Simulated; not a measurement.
Run this with the Python package of the program (0.2.0) and show what comes out.

`run_bde.py`
```python
import dft


def energy(molecule, charge=0, unpaired=0):
    calc = (
        molecule.calculation()
        .basis(gaussian="def2-SVP")
        .functional("b3lyp", dispersion="d4")
    )
    if charge:
        calc = calc.charge(charge)
    if unpaired:
        calc = calc.spin("collinear", total=unpaired)
    return calc.run().report["free_energy_ev"]

def without(molecule, index):
    rest = dft.Crystal.molecule()
    for i, site in enumerate(molecule.cartesian_sites):
        if i != index:
            rest = rest.atom(site.symbol, site.position_ang)
    return rest

geometry = (
    dft.Crystal.molecule()
    .atom("N", (-1.3975, 0.1794, -0.8824))
    .atom("Si", (-0.4512, -0.6655, 0.1593))
    .atom("C", (1.0559, 0.2239, 0.6232))
    .atom("Br", (2.196, 0.7206, -0.9494))
    .atom("H", (-0.9375, 0.4166, -1.7722))
    .atom("H", (-1.6837, 1.1408, -0.4888))
    .atom("H", (-0.1208, -1.9362, -0.5209))
    .atom("H", (-1.229, -0.9207, 1.3526))
    .atom("H", (0.8946, 1.1772, 1.205))
    .atom("H", (1.7562, -0.3873, 1.2764))
)

whole = energy(geometry, 0)
hydrogen = energy(dft.Crystal.molecule().atom("H", (0, 0, 0)), 0, 1)
print(f"E(molecule) = {whole:.5f} eV, E(H) = {hydrogen:.5f} eV")
for index in [5, 7, 9]:
    radical = energy(without(geometry, index), 0, 1)
    print(f"H{index}: homolysis {(radical + hydrogen - whole):.3f} eV")
```

Output of `python run_bde.py`:
```text
E(molecule) = -80537.84558 eV, E(H) = -13.63995 eV
H5: homolysis 4.911 eV
H7: homolysis 4.101 eV
H9: homolysis 4.533 eV
```

Reading the output:
- These settings explore the input space; basis and method may be short of convergence.
- The geometry is a force-field or estimated start, not a minimum of this method, and the basis set is short of its limit. All parts are taken at fixed geometry, without zero-point energy.
- b3lyp holds the VWN-RPA fit, as in Gaussian; the form of ORCA and Turbomole is b3lyp5.
- The spin-orbit lowering of heavy atoms is left out.
- Timing: 30 s on 1 thread of Arm Neoverse V2, on a shared host, peak memory 0.37 GiB.

(Lines on the test bed's own set-up are left out of the output.)
